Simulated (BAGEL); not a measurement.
**Si2NH6F (SMILES F[SiH2]N[SiH3]), step by step**

Wanted: the energy (HF/6-31G*), then a single-point energy (NEVPT2(2,2)/6-31G*), then a single-point energy (CASPT2(2,2)/6-31G*) of Si2NH6F. 

The calculation is run with BAGEL 1.2.2.

1 further run of the same task is left out (set aside as unsound or not needed).

## (1) The structure to begin with

Si2NH6F has 10 atoms, charge 0, and is taken as a singlet. As SMILES, `F[SiH2]N[SiH3]`. One bond was lengthened or shortened from a relaxed shape.

Bond lengths: F1–Si2 1.602 Å, Si2–N3 1.706 Å, N3–Si4 1.733 Å, Si2–H5 1.480 Å, Si2–H6 1.700 Å, N3–H7 1.011 Å, Si4–H8 1.487 Å, Si4–H9 1.487 Å, Si4–H10 1.483 Å. Some angles: F1–Si2–N3 112.6°, Si2–N3–Si4 128.2°, F1–Si2–H5 106.0°, F1–Si2–H6 106.5°, N3–Si2–H5 109.3°, N3–Si2–H6 108.9°, Si2–N3–H7 115.6°, Si4–N3–H7 115.9°, N3–Si4–H8 110.9°, N3–Si4–H9 112.0°.

## (2) The energy at HF/6-31G(d) (density fitting with svp-jkfit, spherical functions) (run 1)

input.json

```json
{ "bagel": [

{
  "title": "molecule",
  "basis": "6-31gs.json",
  "df_basis": "svp-jkfit",
  "angstrom": false,
  "geometry": [
    { "atom": "F", "xyz": [    -2.77075235,     1.72654260,    -3.70386320 ] },
    { "atom": "Si", "xyz": [    -0.52859230,     2.30763339,    -1.75593352 ] },
    { "atom": "N", "xyz": [     1.15288600,    -0.33155812,    -0.98114580 ] },
    { "atom": "Si", "xyz": [     0.54817364,    -2.48830254,     1.40860185 ] },
    { "atom": "H", "xyz": [     1.15742135,     4.13197499,    -3.04245906 ] },
    { "atom": "H", "xyz": [    -1.90881236,     3.47596223,     0.89932066 ] },
    { "atom": "H", "xyz": [     2.56923573,    -0.78773800,    -2.17942114 ] },
    { "atom": "H", "xyz": [     2.80960890,    -2.83979160,     3.03924653 ] },
    { "atom": "H", "xyz": [    -0.17200098,    -5.00863028,     0.39438584 ] },
    { "atom": "H", "xyz": [    -1.56680783,    -1.44366194,     2.92340631 ] }
  ]
},

{
  "title": "hf"
},

{
  "title": "print",
  "file": "orbitals.molden",
  "orbitals": true
}

]}
```

The basis set 6-31G* is read from a file made from the Basis Set Exchange's data (not shown).

Started as:

```sh
$ BAGEL_NUM_THREADS=1 BAGEL input.json > input.out
```

The program printed:

```text
* using 1 threads per process

  ===============================================================
  ===============================================================

  *** Geometry ***

  { "atom" : "F", "xyz" : [     -2.770752,      1.726543,     -3.703863 ] },
  { "atom" : "Si", "xyz" : [     -0.528592,      2.307633,     -1.755934 ] },
  { "atom" : "N", "xyz" : [      1.152886,     -0.331558,     -0.981146 ] },
  { "atom" : "Si", "xyz" : [      0.548174,     -2.488303,      1.408602 ] },
  { "atom" : "H", "xyz" : [      1.157421,      4.131975,     -3.042459 ] },
  { "atom" : "H", "xyz" : [     -1.908812,      3.475962,      0.899321 ] },
  { "atom" : "H", "xyz" : [      2.569236,     -0.787738,     -2.179421 ] },
  { "atom" : "H", "xyz" : [      2.809609,     -2.839792,      3.039247 ] },
  { "atom" : "H", "xyz" : [     -0.172001,     -5.008630,      0.394386 ] },
  { "atom" : "H", "xyz" : [     -1.566808,     -1.443662,      2.923406 ] },

  Number of auxiliary basis functions:      518

  Since a DF basis is specified, we compute 2- and 3-index integrals:
    o Being stored without compression. Storage requirement is 0.024 GB

  Number of basis functions:       76
  Number of electrons      :       50

    * METHOD: MOLECULE                             0.29

  *** RHF ***

  === Nuclear Repulsion ===
   226.5866642978

      * DIIS with orbital gradients will be used.

  === RHF iteration (6-31gs.json) ===
      0       -735.06520481          0.02234498           0.08
      1       -735.22413941          0.01361384           0.07
      2       -735.30126422          0.00134489           0.07
      3       -735.30254729          0.00013397           0.07
      4       -735.30256227          0.00004034           0.07
      5       -735.30256332          0.00001600           0.07
      6       -735.30256348          0.00000354           0.07
      7       -735.30256349          0.00000084           0.07
      8       -735.30256349          0.00000019           0.07
      9       -735.30256349          0.00000006           0.07
     10       -735.30256349          0.00000002           0.08
     11       -735.30256349          0.00000001           0.07
    * SCF iteration converged.

    * Permanent dipole moment:
           (   -0.789508,     0.185383,    -0.040392) a.u.

    * METHOD: HF                                   1.06

    * METHOD: PRINT                                0.02

  ===============================================================
```

It took 1.5 s on 1 thread of Arm Neoverse V1, shared host; peak memory 0.15 GiB.

## (3) A single-point energy at NEVPT2(2,2)/6-31G(d) (density fitting with svp-jkfit, spherical functions) (run 2)

input.json

```json
{ "bagel" : [

{
  "title" : "molecule",
  "basis" : "6-31gs.json",
  "df_basis" : "svp-jkfit",
  "angstrom" : false,
  "geometry" : [
    { "atom" : "F", "xyz" : [    -2.77075235,     1.72654260,    -3.70386320 ] },
    { "atom" : "Si", "xyz" : [    -0.52859230,     2.30763339,    -1.75593352 ] },
    { "atom" : "N", "xyz" : [     1.15288600,    -0.33155812,    -0.98114580 ] },
    { "atom" : "Si", "xyz" : [     0.54817364,    -2.48830254,     1.40860185 ] },
    { "atom" : "H", "xyz" : [     1.15742135,     4.13197499,    -3.04245906 ] },
    { "atom" : "H", "xyz" : [    -1.90881236,     3.47596223,     0.89932066 ] },
    { "atom" : "H", "xyz" : [     2.56923573,    -0.78773800,    -2.17942114 ] },
    { "atom" : "H", "xyz" : [     2.80960890,    -2.83979160,     3.03924653 ] },
    { "atom" : "H", "xyz" : [    -0.17200098,    -5.00863028,     0.39438584 ] },
    { "atom" : "H", "xyz" : [    -1.56680783,    -1.44366194,     2.92340631 ] }
  ]
},

{
  "title" : "hf"
},

{
  "title" : "casscf",
  "nstate" : 1,
  "nact" : 2,
  "nclosed" : 24,
  "active" : [24, 31],
  "maxiter" : 200,
  "natocc" : true
},

{
  "title" : "nevpt2",
  "nstate" : 1,
  "nact" : 2,
  "nclosed" : 24,
  "active" : [24, 31],
  "maxiter" : 200,
  "natocc" : true,
  "ncore" : 12
},

{
  "title" : "print",
  "file" : "orbitals.molden",
  "orbitals" : true
}

]}
```

The basis set 6-31G* is read from a file made from the Basis Set Exchange's data (not shown).

Started as:

```sh
$ BAGEL_NUM_THREADS=1 BAGEL input.json > input.out
```

The program printed:

```text
* using 1 threads per process

  ===============================================================
  ===============================================================

  *** Geometry ***

  { "atom" : "F", "xyz" : [     -2.770752,      1.726543,     -3.703863 ] },
  { "atom" : "Si", "xyz" : [     -0.528592,      2.307633,     -1.755934 ] },
  { "atom" : "N", "xyz" : [      1.152886,     -0.331558,     -0.981146 ] },
[... 6 lines of this table left out ...]
  { "atom" : "H", "xyz" : [     -1.566808,     -1.443662,      2.923406 ] },

  Number of auxiliary basis functions:      518

  Since a DF basis is specified, we compute 2- and 3-index integrals:
    o Being stored without compression. Storage requirement is 0.024 GB

  Number of basis functions:       76
  Number of electrons      :       50

    * METHOD: MOLECULE                             0.29

  *** RHF ***

  === Nuclear Repulsion ===
   226.5866642978

      * DIIS with orbital gradients will be used.

  === RHF iteration (6-31gs.json) ===
      0       -735.06520481          0.02234498           0.08
      1       -735.22413941          0.01361384           0.08
      2       -735.30126422          0.00134489           0.08
[... 8 lines of this table left out ...]
     11       -735.30256349          0.00000001           0.08
    * SCF iteration converged.

    * Permanent dipole moment:
           (   -0.789508,     0.185383,    -0.040392) a.u.

    * METHOD: HF                                   1.11

  ---------------------------
      CASSCF calculation
  ---------------------------

    ==== Active orbitals : =====
         Orbital 24
         Orbital 31
    ============================

    * nstate   :      1
    * nclosed  :     24
    * nact     :      2
    * nvirt    :     50
  === CASSCF iteration (6-31gs.json) ===

    * Using the second-order algorithm

      0  0      -735.30330384     1.84e-04      0.03

      1  0      -735.31822085     9.26e-04      0.32
[... 17 lines of this table left out ...]
     10  0      -735.32067222     3.77e-09      0.31

    * Second-order optimization converged. *

     guess   0:   closed 1.                   open ..

  === FCI iteration ===

      0  0      -735.30228498     7.22e-02      0.00
      1  0      -735.32067149     3.57e-04      0.00
      2  0 *    -735.32067222     2.74e-16      0.00

     * ci vector, state   0, <S^2> = 0.0000
       2.     0.9919827744
       .2    -0.1263731589

    * METHOD: CASSCF                               3.82

    * freezing 12 orbitals

  === DF-NEVPT2 calculation ===

    * 3-index integral transformation done
    * assembly done

      NEVPT2 correlation energy:   -0.4753163892      0.13

          (+0)     -0.4501624767
          (+0)'    -0.0031248763
          (+1)     -0.0082992192
          (+1)'    -0.0000000000
          (+2)     -0.0001538981
          (-1)     -0.0102813301
          (-1)'     0.0000000000
          (-2)     -0.0032945888

      NEVPT2 total energy:       -735.7959886085

    * METHOD: NEVPT2                               0.27

    * METHOD: PRINT                                0.02

  ===============================================================
```

Wall time 5.7 s (1 thread of Arm Neoverse V1, shared host); peak memory 0.15 GiB.

## (4) The energy at CASPT2(2,2)/6-31G(d) (density fitting with svp-jkfit, spherical functions) (run 3)

Changes to input.json since step 3:

```diff
@@ -6,3 +6,2 @@
   "df_basis" : "svp-jkfit",
-  "angstrom" : false,
   "geometry" : [
@@ -21,32 +20,9 @@
 
-{
-  "title" : "hf"
-},
+{ "title" : "hf" },
 
-{
-  "title" : "casscf",
-  "nstate" : 1,
-  "nact" : 2,
-  "nclosed" : 24,
-  "active" : [24, 31],
-  "maxiter" : 200,
-  "natocc" : true
-},
+{ "title" : "casscf", "nstate" : 1, "nact" : 2, "nclosed" : 24, "active" : [24, 31], "maxiter" : 200, "natocc" : true },
 
-{
-  "title" : "nevpt2",
-  "nstate" : 1,
-  "nact" : 2,
-  "nclosed" : 24,
-  "active" : [24, 31],
-  "maxiter" : 200,
-  "natocc" : true,
-  "ncore" : 12
-},
+{ "title" : "print", "file" : "orbitals.molden", "orbitals" : true },
 
-{
-  "title" : "print",
-  "file" : "orbitals.molden",
-  "orbitals" : true
-}
+{ "title" : "smith", "method" : "caspt2", "ms" : true, "xms" : true, "sssr" : true, "shift" : 0.2, "shift_imag" : true, "ncore" : 12 }
```

The basis set 6-31G* is read from a file made from the Basis Set Exchange's data (not shown).

Started as:

```sh
$ BAGEL_NUM_THREADS=1 BAGEL input.json > input.out
```

The program printed:

```text
* using 1 threads per process

  ===============================================================
  ===============================================================

  *** Geometry ***

  { "atom" : "F", "xyz" : [     -2.770752,      1.726543,     -3.703863 ] },
  { "atom" : "Si", "xyz" : [     -0.528592,      2.307633,     -1.755934 ] },
  { "atom" : "N", "xyz" : [      1.152886,     -0.331558,     -0.981146 ] },
[... 6 lines of this table left out ...]
  { "atom" : "H", "xyz" : [     -1.566808,     -1.443662,      2.923406 ] },

  Number of auxiliary basis functions:      518

  Since a DF basis is specified, we compute 2- and 3-index integrals:
    o Being stored without compression. Storage requirement is 0.024 GB

  Number of basis functions:       76
  Number of electrons      :       50

    * METHOD: MOLECULE                             0.29

  *** RHF ***

  === Nuclear Repulsion ===
   226.5866642978

      * DIIS with orbital gradients will be used.

[... 6 lines left out ...]
    * SCF iteration converged.
[... 1 line left out ...]
    * Permanent dipole moment:
[... 27 lines left out ...]
    * Second-order optimization converged. *
[... 9 lines left out ...]
     * ci vector, state   0, <S^2> = 0.0000
[... 16 lines left out ...]
    * Zeroth order energy : state  0       -0.9332898556
[... 3 lines left out ...]
      -------------------------------------------  CASPT2 iteration  ---------------------------------------------------
       #      aibj      arbs      arbi      airj      risj      airs      arst      rist         Etot      error   time
      ------------------------------------------------------------------------------------------------------------------

       0  -0.44927  -0.00411  -0.01059  -0.00926  -0.00024  -0.00279  -0.00000  -0.00000   -0.4762484  0.0010114   0.07
       1  -0.44945  -0.00415  -0.01061  -0.00945  -0.00026  -0.00286   0.00000  -0.00000   -0.4767685  0.0001701   0.06
       2  -0.44945  -0.00415  -0.01062  -0.00945  -0.00026  -0.00286  -0.00000  -0.00000   -0.4767806  0.0000344   0.06
       3  -0.44945  -0.00415  -0.01062  -0.00945  -0.00026  -0.00286   0.00000  -0.00000   -0.4767811  0.0000072   0.06
       4  -0.44945  -0.00415  -0.01062  -0.00945  -0.00026  -0.00286   0.00000  -0.00000   -0.4767811  0.0000014   0.06
       5  -0.44945  -0.00415  -0.01062  -0.00945  -0.00026  -0.00286  -0.00000  -0.00000   -0.4767811  0.0000003   0.06

      ------------------------------------------------------------------------------------------------------------------

    * CASPT2 energy : state  0     -735.7996329655
        w/o shift correction       -735.7974533243
        reference weight              0.8705765079

    * METHOD: SMITH                                0.58

  ===============================================================
```

Run time: 6 s. Hardware: 1 thread of Arm Neoverse V1, shared host; peak memory 0.16 GiB.

## (5) Summary of results

| quantity | value |
| --- | --- |
| run 1, HF/6-31G*: total energy | -735.30256 Eh |
| run 1, HF/6-31G*: dipole moment | 2.06 D |
| run 1, HF/6-31G*: HOMO energy | -11.42 eV |
| run 1, HF/6-31G*: LUMO energy | 3.67 eV |
| run 1, HF/6-31G*: HOMO–LUMO gap | 15.09 eV |
| run 2, NEVPT2(2,2)/6-31G*: total energy | -735.79599 Eh |
| run 3, CASPT2(2,2)/6-31G*: total energy | -735.79963 Eh |
